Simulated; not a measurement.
# Hf2SnS3: from a guess to a relaxed structure, part 4 of 4

The task: take a trial cell of Hf2SnS3 to zero force and stress.

DFT PBE, scalar-relativistic, plane waves, PAW. The steps go on from the part before.

### Step 5. Full relaxation

The end of the coarse run is made exact in the group found at a tolerance of 0.06 Å and reduced to its primitive cell.

input.yaml

```yaml
crystal:
  lattice:
    - [4.6638059291, 0.0, 0.0]
    - [-2.3319029646, 4.0389744129, 0.0]
    - [0.0, 0.0, 6.0732074448]
  atoms:
    - { symbol: Hf, position: [0.3333333333, 0.6666666667, 0.7583105935] }
    - { symbol: Hf, position: [0.3333333333, 0.6666666667, 0.2416894065] }
    - { symbol: Sn, position: [0.6666666667, 0.3333333333, 0.5] }
    - { symbol: S, position: [0.6666666667, 0.3333333333, 0.0] }
    - { symbol: S, position: [0.0, 0.0, 0.5] }
    - { symbol: S, position: [0.0, 0.0, 0.0] }
basis:
  ecutwfc: 420
kpoints:
  mp_grid: { grid: [12, 12, 6] }
hamiltonian:
  xc: pbe
scf:
  occupations: { method: gaussian, width: 0.1 }
output:
  forces: true
  stress: true
  eigenvalues: true
relax:
  adjacent_minimum: "off"
  f_tol: 0.01
  max_steps: 80
  cell: { stress_tol: 0.05 }
```

The run is started by

```bash
> dft run input.yaml --threads 1 --pin off --max-ram 2560MiB --backend cpu --events-out ev --progress --plain --runs-dir out
```

The program printed:

```text
Warning: RAYON_NUM_THREADS=1 ignored (pool sized by the plan → 1); use --threads N
Engine: dft, aarch64-unknown-linux-gnu
Pseudopotentials: kind: paw
Pseudopotential: Hf, paw, valence charge 26, recommended cutoff 420 eV (normal), Hf.paw
Pseudopotential: Sn, paw, valence charge 14, recommended cutoff 420 eV (normal), Sn.paw
Pseudopotential: S, paw, valence charge 6, recommended cutoff 420 eV (normal), S.paw
Functional definition: PBE
  parameter kappa = 0.804
  parameter beta = 0.06672455060314922
  exchange = pbe_x(kappa = kappa, mu = beta*pi^2/3)
  correlation = pbe_c(beta = beta)
Crystal: 6 atoms, lattice volume = 114.401 Å³
Basis set: ecut = 420 eV, 2235 PW (Γ), exchange–correlation on 64×64×90 points (8 copies of the dense FFT grid, shifted against one another)
Bands: 51, of which v1, the nominal top of the filled ones, is band 42 counted from 1 (41 counted from 0)
Symmetry: 12 space group operations
Space group: P-6m2 (ITA 187), of the structure as read, at distance tolerance 4.9e-5 Å
k-points: 76 of 864 (time reversal used)
Non-local potential: Hf, projectors of the file, l = 0: 3, l = 1: 2, l = 2: 2, l = 3: 3
Non-local potential: Sn, projectors of the file, l = 0: 2, l = 1: 2, l = 2: 2, l = 3: 2
Non-local potential: S, projectors of the file, l = 0: 2, l = 1: 2, l = 2: 2
PAW form: soft (Blöchl's): semilocal exchange-correlation on the pseudo side does not see the compensation charge
PAW one-centre angular grid: Hf, 590 points (default); XC on 64 Gauss nodes
PAW one-centre angular grid: Sn, 590 points (default); XC on 64 Gauss nodes
PAW one-centre angular grid: S, 110 points (default); XC on 64 Gauss nodes
Initial density: superposition of atomic densities (neutral atoms: chi_scale 0, normalization atom), corrected by the library's trained network
Initial wavefunctions: pseudopotential atomic-orbital guess
Functional: x = pbe(κ = 0.804, μ = 0.2195149727645171), c = pbe(β = 0.06672455060314922)
SCF iter   1: F=—  HF=-40173.114507 eV  |F-HF|=—  |Δ(HF+E_count)|=         —  Δρ=5.88e-3  dr2=1.60e-1  ethr=1.77e-3  ⟨swp⟩=6.0  Hψ=13413  notcnv=0  defer=3
preconditioner: auto → Kerker (q_TF=auto, 2.591 Å⁻¹)  [metal: Δε(μ)=0.013 eV  Ē_g=12.978 eV  σ=0.100 eV  W_gap=0.07  n_scr=34 (ndim 8)  ℏωp=28.6 eV  f_vac=0.000  D(μ)=3.28/eV (n_scr^D=22)]
SCF iter   2: F=—  HF=-40173.098161 eV  |F-HF|=—  |Δ(HF+E_count)|=   1.63e-2  Δρ=3.13e-3  dr2=5.02e-2  ethr=1.90e-4  ⟨swp⟩=1.0  Hψ=4487  notcnv=0  defer=4
SCF iter   3: F=—  HF=-40173.090298 eV  |F-HF|=—  |Δ(HF+E_count)|=   7.86e-3  Δρ=8.30e-4  dr2=2.63e-3  ethr=5.98e-5  ⟨swp⟩=2.0  Hψ=4423  notcnv=0  defer=4
SCF iter   4: F=—  HF=-40173.089830 eV  |F-HF|=—  |Δ(HF+E_count)|=   4.68e-4  Δρ=2.95e-4  dr2=1.07e-4  ethr=3.13e-6  ⟨swp⟩=2.0  Hψ=4553  notcnv=0  defer=4
SCF iter   5: F=—  HF=-40173.089848 eV  |F-HF|=—  |Δ(HF+E_count)|=   1.75e-5  Δρ=1.62e-4  dr2=4.22e-5  ethr=1.27e-7  ⟨swp⟩=2.0  Hψ=6901  notcnv=0  defer=4
SCF iter   6: F=—  HF=-40173.089809 eV  |F-HF|=—  |Δ(HF+E_count)|=   3.94e-5  Δρ=5.30e-5  dr2=2.72e-6  ethr=5.02e-8  ⟨swp⟩=2.0  Hψ=6918  notcnv=0  defer=31
SCF iter   7: F=—  HF=-40173.089800 eV  |F-HF|=—  |Δ(HF+E_count)|=   8.75e-6  Δρ=1.41e-5  dr2=2.30e-7  ethr=3.23e-9  ⟨swp⟩=2.0  Hψ=5764  notcnv=0  defer=34
SCF iter   8: F=-40173.089800 eV  HF=-40173.089800 eV  |F-HF|=4.85e-9  |Δ(HF+E_count)|=   1.06e-8  Δρ=3.88e-6  dr2=1.97e-8  ethr=1.19e-10  ⟨swp⟩=9.2  Hψ=16558  notcnv=0
SCF 1 converged in 8 iterations: F = -40173.089800 eV  dr2 = 1.97e-8
relax step   1: F+E_penalty+E_count = -40173.08979981 eV  Δ(F+E_penalty+E_count) = +0.000e0 eV  max|allowed force component| = 3.169e-2 eV/Å  Δτ_max = 0.0000 Å  P = -0.075 GPa  Ω = 114.401 Å³  (8 SCF iters, dr2 threshold 1.00e-7 eV, accepted)
Crystal: 6 atoms, lattice volume = 115.349 Å³
Basis set: ecut = 420 eV, 2247 PW (Γ), exchange–correlation on 64×64×90 points (8 copies of the dense FFT grid, shifted against one another)
Initial density: handed on by an earlier stage of this run
Initial wavefunctions: those handed on with the density
iter 1 solved again at ethr=4.37e-5 eV; its pass at ethr=3.10e-3 eV (dr2=3.67e-2 eV) is discarded
SCF iter   1: F=—  HF=-40173.089940 eV  |F-HF|=—  |Δ(HF+E_count)|=         —  Δρ=3.52e-3  dr2=3.69e-2  ethr=4.37e-5  ⟨swp⟩=1.1  Hψ=19438  notcnv=0
preconditioner: auto → Kerker (q_TF=auto, 2.588 Å⁻¹)  [metal: Δε(μ)=0.007 eV  Ē_g=12.952 eV  σ=0.100 eV  W_gap=0.04  n_scr=34 (ndim 8)  ℏωp=28.5 eV  f_vac=0.000  D(μ)=3.70/eV (n_scr^D=22)]
SCF iter   2: F=—  HF=-40173.084683 eV  |F-HF|=—  |Δ(HF+E_count)|=   5.26e-3  Δρ=2.00e-3  dr2=1.15e-2  ethr=4.37e-5  ⟨swp⟩=1.2  Hψ=3898  notcnv=0
SCF iter   3: F=—  HF=-40173.081953 eV  |F-HF|=—  |Δ(HF+E_count)|=   2.73e-3  Δρ=5.17e-4  dr2=1.10e-3  ethr=1.37e-5  ⟨swp⟩=2.1  Hψ=4676  notcnv=0
SCF iter   4: F=—  HF=-40173.081733 eV  |F-HF|=—  |Δ(HF+E_count)|=   2.20e-4  Δρ=2.94e-4  dr2=1.29e-4  ethr=1.31e-6  ⟨swp⟩=2.0  Hψ=6958  notcnv=0
SCF iter   5: F=—  HF=-40173.081612 eV  |F-HF|=—  |Δ(HF+E_count)|=   1.21e-4  Δρ=1.46e-4  dr2=1.88e-5  ethr=1.54e-7  ⟨swp⟩=2.0  Hψ=7081  notcnv=0
SCF iter   6: F=—  HF=-40173.081613 eV  |F-HF|=—  |Δ(HF+E_count)|=   1.35e-6  Δρ=2.49e-5  dr2=9.67e-7  ethr=2.24e-8  ⟨swp⟩=2.1  Hψ=4693  notcnv=0
SCF iter   7: F=-40173.081613 eV  HF=-40173.081613 eV  |F-HF|=2.43e-9  |Δ(HF+E_count)|=   2.31e-8  Δρ=6.90e-6  dr2=5.07e-8  ethr=7.14e-10  ⟨swp⟩=6.6  Hψ=16447  notcnv=0
SCF 2 converged in 7 iterations: F = -40173.081613 eV  dr2 = 5.07e-8
relax step   2: F+E_penalty+E_count = -40173.08161300 eV  Δ(F+E_penalty+E_count) = +8.187e-3 eV  max|allowed force component| = 1.492e-1 eV/Å  Δτ_max = 0.0140 Å  P = -0.841 GPa  Ω = 115.349 Å³  energy of the carried Pulay correction = -1.887e-4 eV  (7 SCF iters, dr2 threshold 6.00e-7 eV, rejected (line search))
Crystal: 6 atoms, lattice volume = 114.371 Å³
iter 1 solved again at ethr=1.56e-5 eV; its pass at ethr=3.10e-3 eV (dr2=1.31e-2 eV) is discarded
SCF iter   1: F=—  HF=-40173.104187 eV  |F-HF|=—  |Δ(HF+E_count)|=         —  Δρ=2.11e-3  dr2=1.31e-2  ethr=1.56e-5  ⟨swp⟩=1.1  Hψ=18845  notcnv=0
preconditioner: auto → Kerker (q_TF=auto, 2.592 Å⁻¹)  [metal: Δε(μ)=0.018 eV  Ē_g=12.952 eV  σ=0.100 eV  W_gap=0.10  n_scr=34 (ndim 8)  ℏωp=28.6 eV  f_vac=0.000  D(μ)=3.41/eV (n_scr^D=22)]
SCF iter   2: F=—  HF=-40173.102071 eV  |F-HF|=—  |Δ(HF+E_count)|=   2.12e-3  Δρ=1.10e-3  dr2=3.14e-3  ethr=1.56e-5  ⟨swp⟩=1.6  Hψ=3969  notcnv=0
SCF iter   3: F=—  HF=-40173.101310 eV  |F-HF|=—  |Δ(HF+E_count)|=   7.61e-4  Δρ=3.48e-4  dr2=3.65e-4  ethr=3.74e-6  ⟨swp⟩=2.0  Hψ=5388  notcnv=0
SCF iter   4: F=—  HF=-40173.101191 eV  |F-HF|=—  |Δ(HF+E_count)|=   1.19e-4  Δρ=1.90e-4  dr2=6.70e-5  ethr=4.34e-7  ⟨swp⟩=2.0  Hψ=7082  notcnv=0
SCF iter   5: F=—  HF=-40173.101155 eV  |F-HF|=—  |Δ(HF+E_count)|=   3.56e-5  Δρ=7.12e-5  dr2=8.09e-6  ethr=7.98e-8  ⟨swp⟩=2.0  Hψ=6769  notcnv=0
SCF iter   6: F=—  HF=-40173.101156 eV  |F-HF|=—  |Δ(HF+E_count)|=   7.55e-7  Δρ=1.50e-5  dr2=3.52e-7  ethr=9.63e-9  ⟨swp⟩=2.0  Hψ=4826  notcnv=0
SCF iter   7: F=—  HF=-40173.101158 eV  |F-HF|=—  |Δ(HF+E_count)|=   2.47e-6  Δρ=4.30e-6  dr2=2.30e-8  ethr=4.19e-10  ⟨swp⟩=2.0  Hψ=7080  notcnv=0
SCF iter   8: F=—  HF=-40173.101158 eV  |F-HF|=—  |Δ(HF+E_count)|=   2.67e-9  Δρ=1.09e-6  dr2=1.66e-9  ethr=2.73e-11  ⟨swp⟩=2.0  Hψ=7081  notcnv=0
SCF iter   9: F=—  HF=-40173.101158 eV  |F-HF|=—  |Δ(HF+E_count)|=  2.11e-10  Δρ=3.46e-7  dr2=1.48e-10  ethr=1.98e-12  ⟨swp⟩=2.0  Hψ=7073  notcnv=0
SCF iter  10: F=-40173.101158 eV  HF=-40173.101158 eV  |F-HF|=2.18e-11  |Δ(HF+E_count)|=  1.31e-10  Δρ=1.12e-7  dr2=1.98e-11  ethr=1.00e-12  ⟨swp⟩=4.9  Hψ=14392  notcnv=0
SCF 3 converged in 10 iterations: F = -40173.101158 eV  dr2 = 1.98e-11
relax step   3: F+E_penalty+E_count = -40173.10115839 eV  Δ(F+E_penalty+E_count) = -1.136e-2 eV  max|allowed force component| = 2.525e-2 eV/Å  Δτ_max = 0.0119 Å  P = -0.069 GPa  Ω = 114.371 Å³  energy of the carried Pulay correction = +6.053e-6 eV  (10 SCF iters, accepted)
Crystal: 6 atoms, lattice volume = 114.294 Å³
iter 1 solved again at ethr=2.17e-7 eV; its pass at ethr=3.10e-3 eV (dr2=1.83e-4 eV) is discarded
SCF iter   1: F=—  HF=-40173.101273 eV  |F-HF|=—  |Δ(HF+E_count)|=         —  Δρ=2.30e-4  dr2=1.80e-4  ethr=2.17e-7  ⟨swp⟩=1.0  Hψ=13052  notcnv=0
preconditioner: auto → Kerker (q_TF=auto, 2.592 Å⁻¹)  [metal: Δε(μ)=0.007 eV  Ē_g=12.963 eV  σ=0.100 eV  W_gap=0.04  n_scr=34 (ndim 8)  ℏωp=28.6 eV  f_vac=0.000  D(μ)=3.54/eV (n_scr^D=22)]
SCF iter   2: F=—  HF=-40173.101254 eV  |F-HF|=—  |Δ(HF+E_count)|=   1.90e-5  Δρ=1.23e-4  dr2=6.05e-5  ethr=2.14e-7  ⟨swp⟩=1.7  Hψ=3949  notcnv=0
SCF iter   3: F=—  HF=-40173.101241 eV  |F-HF|=—  |Δ(HF+E_count)|=   1.36e-5  Δρ=3.13e-5  dr2=2.60e-6  ethr=7.20e-8  ⟨swp⟩=2.0  Hψ=6052  notcnv=0
SCF iter   4: F=—  HF=-40173.101244 eV  |F-HF|=—  |Δ(HF+E_count)|=   3.96e-6  Δρ=1.69e-5  dr2=6.59e-7  ethr=3.10e-9  ⟨swp⟩=2.0  Hψ=7088  notcnv=0
SCF iter   5: F=—  HF=-40173.101244 eV  |F-HF|=—  |Δ(HF+E_count)|=   1.34e-7  Δρ=6.76e-6  dr2=8.82e-8  ethr=7.85e-10  ⟨swp⟩=2.9  Hψ=6113  notcnv=0
SCF iter   6: F=-40173.101244 eV  HF=-40173.101244 eV  |F-HF|=6.26e-10  |Δ(HF+E_count)|=   1.31e-8  Δρ=1.64e-6  dr2=2.86e-9  ethr=5.86e-11  ⟨swp⟩=4.0  Hψ=13787  notcnv=0
SCF 4 converged in 6 iterations: F = -40173.101244 eV  dr2 = 2.86e-9
relax step   4: F+E_penalty+E_count = -40173.10124433 eV  Δ(F+E_penalty+E_count) = -8.594e-5 eV  max|allowed force component| = 8.770e-3 eV/Å  Δτ_max = 0.0014 Å  P = -0.000 GPa  Ω = 114.294 Å³  energy of the carried Pulay correction = +2.134e-5 eV  (6 SCF iters, dr2 threshold 4.92e-8 eV, accepted)
Initial wavefunctions: pseudopotential atomic-orbital guess (no wavefunctions were taken with the density)
iter 1 solved again at ethr=5.50e-8 eV; its pass at ethr=3.10e-3 eV (dr2=4.62e-5 eV) is discarded
SCF iter   1: F=—  HF=-40173.101211 eV  |F-HF|=—  |Δ(HF+E_count)|=         —  Δρ=1.01e-5  dr2=1.97e-8  ethr=5.50e-8  ⟨swp⟩=3.9  Hψ=24371  notcnv=0
preconditioner: auto → Kerker (q_TF=auto, 2.592 Å⁻¹)  [metal: Δε(μ)=0.010 eV  Ē_g=12.964 eV  σ=0.100 eV  W_gap=0.06  n_scr=34 (ndim 8)  ℏωp=28.6 eV  f_vac=0.000  D(μ)=3.54/eV (n_scr^D=22)]
SCF iter   2: F=—  HF=-40173.101216 eV  |F-HF|=—  |Δ(HF+E_count)|=   4.77e-6  Δρ=5.67e-6  dr2=7.25e-9  ethr=2.35e-11  ⟨swp⟩=2.9  Hψ=8623  notcnv=0
SCF iter   3: F=—  HF=-40173.101216 eV  |F-HF|=—  |Δ(HF+E_count)|=   1.90e-8  Δρ=2.32e-6  dr2=1.47e-9  ethr=8.63e-12  ⟨swp⟩=2.0  Hψ=6781  notcnv=0
SCF iter   4: F=—  HF=-40173.101216 eV  |F-HF|=—  |Δ(HF+E_count)|=   3.56e-9  Δρ=3.31e-7  dr2=2.87e-10  ethr=1.76e-12  ⟨swp⟩=2.0  Hψ=6405  notcnv=0
SCF iter   5: F=—  HF=-40173.101216 eV  |F-HF|=—  |Δ(HF+E_count)|=  2.91e-11  Δρ=1.96e-7  dr2=8.73e-11  ethr=1.00e-12  ⟨swp⟩=1.0  Hψ=3876  notcnv=0
SCF iter   6: F=-40173.101216 eV  HF=-40173.101216 eV  |F-HF|=2.91e-11  |Δ(HF+E_count)|=    0.00e0  Δρ=5.34e-8  dr2=7.36e-12  ethr=1.00e-12  ⟨swp⟩=4.2  Hψ=13339  notcnv=0
SCF 5 converged in 6 iterations: F = -40173.101216 eV  dr2 = 7.36e-12
relax step   5: F+E_penalty+E_count = -40173.10121572 eV  Δ(F+E_penalty+E_count) = +2.861e-5 eV  max|allowed force component| = 8.808e-3 eV/Å  Δτ_max = 0.0000 Å  P = +0.000 GPa  Ω = 114.294 Å³  stress off target by 1.67e-2 GPa  SCF on the basis re-selected at this cell (its energy is not comparable with the rows above)  (6 SCF iters)
basis re-selected at this cell: Δ(F+E_penalty+E_count) = +2.861e-5 eV, ΔP = +0.001 GPa vs the last step (what re-selecting the basis moved, of the pressure what is left beyond the Pulay correction that the steps carried, after the strain that the cell walked since its last selection, with what the two solves' SCF thresholds leave and, on support functions, any second-order correction that the steps lacked; it is no measure of the basis error at this ecutwfc). This SCF's stress stands 1.67e-2 GPa from its target on what of the cell is left free (relax.cell.stress_tol is 5.00e-2 GPa) and its largest allowed force component is 8.81e-3 eV/Å (relax.f_tol is 1.00e-2 eV/Å): within both
SCF converged after 6 iterations
Free energy (F): -40173.101216 eV
Harris-Foulkes:  -40173.101216 eV  (|F-HF|=2.91e-11)
Internal energy: -40173.083517 eV  (E = F + TS)
E sigma→0 (E₀):  -40173.092366 eV
Entropy (-TS):   -0.017699 eV (-2.950 meV/atom)
Fermi energy:    14.921667 eV
--- Per-component energies (eV) ---
  E_band       = -132.897232
  E_kinetic    = 1348.985230
  E_local      = -13388.716717  (includes V_loc(G=0)·N_el)
  E_nonlocal   = -2435.327603
  E_hartree    = 6372.622854
  E_xc         = -1272.196237
  E_vxc        = -889.032413  (∫ρ·V_xc dr)
  E_paw        = -19787.886988  (= ΣΔE_a)
  E_vpaw       = 2485.948570  (= ΣTr[D̂ρ^β])
  E_aug_tail   = 0.000002  (compensation charges beyond the density's cutoff)
  E_ewald      = -11010.564057
  E_smearing   = -0.017699  (= −TS)
  E_closure    = 0.000000  (closes the sum)
  Σ components = -40173.101216   (vs F -40173.101216, Δ=0.00e0)
--- Forces (eV/Å), atoms counted from 1 ---
  atom   1  Hf    -0.00000000     0.00000000     0.00880781
  atom   2  Hf    -0.00000000     0.00000000    -0.00880781
  atom   3  Sn     0.00000000    -0.00000000    -0.00000000
  atom   4  S     -0.00000000     0.00000000     0.00000000
  atom   5  S     -0.00000000     0.00000000     0.00000000
  atom   6  S      0.00000000    -0.00000000    -0.00000000
  max |Σ_I F_I| component: 2.78e-17 eV/Å
--- Stress (GPa, compression-positive) ---
        0.008458       0.000000       0.000000
        0.000000       0.008458       0.000000
        0.000000       0.000000      -0.016681
  P = ⅓ Tr σ = 0.0001 GPa (0.001 kbar)
--- Band table (eV; the first three rows and the last of 76) ---
  k-point 0: bands = ["-48.1793", "-48.1454", "-16.9399", "-16.8843", "-16.8843", "-16.8171", "-16.8171", "-16.3462", "-6.5588", "-6.5419", "-6.5419", "-6.5398", "-6.5398", "-0.5581", "1.0406", "1.8001", "1.8093", "1.8147", "1.8161", "1.8296", "1.8296", "1.8469", "1.8469", "1.8623", "1.8623", "1.8912", "1.9027", "1.9027", "1.9279", "3.7870", "7.5211", "8.8187", "8.8187", "9.0149", "10.5990", "10.5990", "11.7295", "11.7295", "11.7932", "12.7548", "13.6873", "13.6873", "14.2486", "14.8077", "14.8077", "17.4112", "17.8287", "17.8287", "17.9805", "18.0559", "18.0559"]
  k-point 1: bands = ["-48.1776", "-48.1471", "-16.9073", "-16.8805", "-16.8805", "-16.8209", "-16.8209", "-16.3819", "-6.5582", "-6.5419", "-6.5419", "-6.5398", "-6.5398", "-0.4950", "0.9321", "1.7988", "1.8094", "1.8148", "1.8160", "1.8306", "1.8306", "1.8458", "1.8458", "1.8646", "1.8646", "1.8880", "1.9002", "1.9002", "1.9242", "3.7828", "7.6896", "8.8899", "8.8899", "9.0274", "10.4509", "10.4509", "11.7705", "11.7705", "11.9994", "12.9888", "13.5646", "13.5646", "13.7208", "15.1447", "15.1447", "17.1787", "17.7842", "17.7842", "17.8842", "17.8842", "18.0953"]
  k-point 2: bands = ["-48.1735", "-48.1512", "-16.8709", "-16.8709", "-16.8307", "-16.8307", "-16.8233", "-16.4720", "-6.5572", "-6.5420", "-6.5420", "-6.5398", "-6.5398", "-0.3347", "0.6822", "1.7970", "1.8092", "1.8150", "1.8158", "1.8334", "1.8334", "1.8429", "1.8429", "1.8705", "1.8705", "1.8865", "1.8938", "1.8938", "1.9152", "3.7780", "7.8889", "9.0791", "9.0791", "9.4308", "10.1175", "10.1175", "11.7067", "11.8728", "11.8728", "13.2234", "13.3731", "13.3731", "13.9763", "15.8767", "15.8767", "16.2522", "17.0077", "17.4046", "17.4046", "17.7073", "17.7073"]
  k-point 75: bands = ["-48.1706", "-48.1539", "-16.8723", "-16.8715", "-16.8454", "-16.8452", "-16.7553", "-16.5383", "-6.5504", "-6.5444", "-6.5419", "-6.5415", "-6.5290", "1.1364", "1.1418", "1.5254", "1.8113", "1.8121", "1.8122", "1.8130", "1.8409", "1.8496", "1.8515", "1.8572", "1.8752", "1.8818", "1.8860", "1.8877", "1.8895", "1.9073", "5.7799", "7.8648", "8.2821", "10.9269", "10.9843", "11.4749", "11.6845", "11.8530", "13.6909", "13.9676", "14.2371", "15.0395", "15.3216", "16.0471", "16.1241", "16.3767", "16.4810", "16.5221", "16.7685", "17.6561", "17.7517"]
--- Relaxed structure (4 steps of the walk, 3 accepted, 1 SCFs on fresh bases) ---
  F+E_penalty+E_count = -40173.10121572 eV   max|allowed force component| = 8.808e-3 eV/Å   (the final SCF, on the basis selected at the relaxed cell)
  cell:  # Å, volume = 114.2942 Å³
    - [4.636844345774161, 2.870074510141063e-11, -2.637852487813966e-30]
    - [-2.318422172911936, 4.015624996820308, -3.690542037158109e-19]
    - [-1.6062905820686501e-34, -5.549286795145764e-19, 6.138306934045334]
  atoms:
    - { symbol: Hf, position: [0.3333333333333332, 0.6666666666666666, 0.7604944478054183] }
    - { symbol: Hf, position: [0.3333333333333332, 0.6666666666666666, 0.23950555219458142] }
    - { symbol: Sn, position: [0.6666666666666665, 0.33333333333333326, 0.4999999999999999] }
    - { symbol: S, position: [0.6666666666666665, 0.33333333333333326, -5.355665102863343e-20] }
    - { symbol: S, position: [-3.851859888774472e-34, -2.407412430484045e-34, 0.4999999999999999] }
    - { symbol: S, position: [1.320921410673613e-34, -2.4512370241297764e-34, -5.355665102863325e-20] }
```

Run time: 5 min. Hardware: 1 thread of Arm Neoverse V1, shared host; peak memory 0.59 GiB.

Step by step:

| step | E - E(step 1) (eV/cell) | largest force component (eV/Å) | pressure (GPa) | volume (Å³) |
| --- | --- | --- | --- | --- |
| 1 | 0.0000 | 0.0317 | -0.08 | 114.40 |
| 2 | 0.0082 | 0.1492 | -0.84 | 115.35 |
| 3 | -0.0114 | 0.0253 | -0.07 | 114.37 |
| 4 | -0.0114 | 0.0088 | 0.00 | 114.29 |
| 5 | -0.0114 | 0.0088 | 0.00 | 114.29 |

Step 1 is the start. Step 5 repeats the geometry before it on a plane-wave basis chosen anew for that cell, so its energy need not be comparable with the rows above. Step 2 was tried and not accepted.

|  | before | after | change |
| --- | --- | --- | --- |
| a (Å) | 4.664 | 4.637 | -0.6 % |
| b (Å) | 4.664 | 4.637 | -0.6 % |
| c (Å) | 6.073 | 6.138 | +1.1 % |
| volume (Å³/atom) | 19.07 | 19.05 | -0.1 % |
| shortest distance (Å) | 2.693 | 2.677 | -0.6 % |
| space group (0.01 Å) | P-6m2 | P-6m2 | same |

The run keeps the 12 symmetry operations of the start, so it could not have lowered the symmetry.

### Step 6. Summary of results

What follows sums up all 4 parts. Changes of volume or cell count from the first structure of part 1.

```
                              quantity                                                                       value
symmetry at the end (tolerance 0.05 Å)                                                 space group P-6m2 (No. 187)
                     conventional cell  a = 4.637 Å, b = 4.637 Å, c = 6.138 Å, α = 90.00°, β = 90.00°, γ = 120.00°
                                volume                                                               19.05 Å³/atom
     energy over the elements, grey Sn                                                                0.00 eV/atom
                       gap on the mesh                                                                none (metal)
```

The space group P-6m2 (No. 187) is kept, and the volume per atom shrinks by 15.0 % from the first guess. The formation energy of this structure is too near zero to say whether it is bound against the elements. No finished test with a distortion of lower symmetry is shown, so the end may be a saddle point. Spin-orbit coupling is left out for Hf.
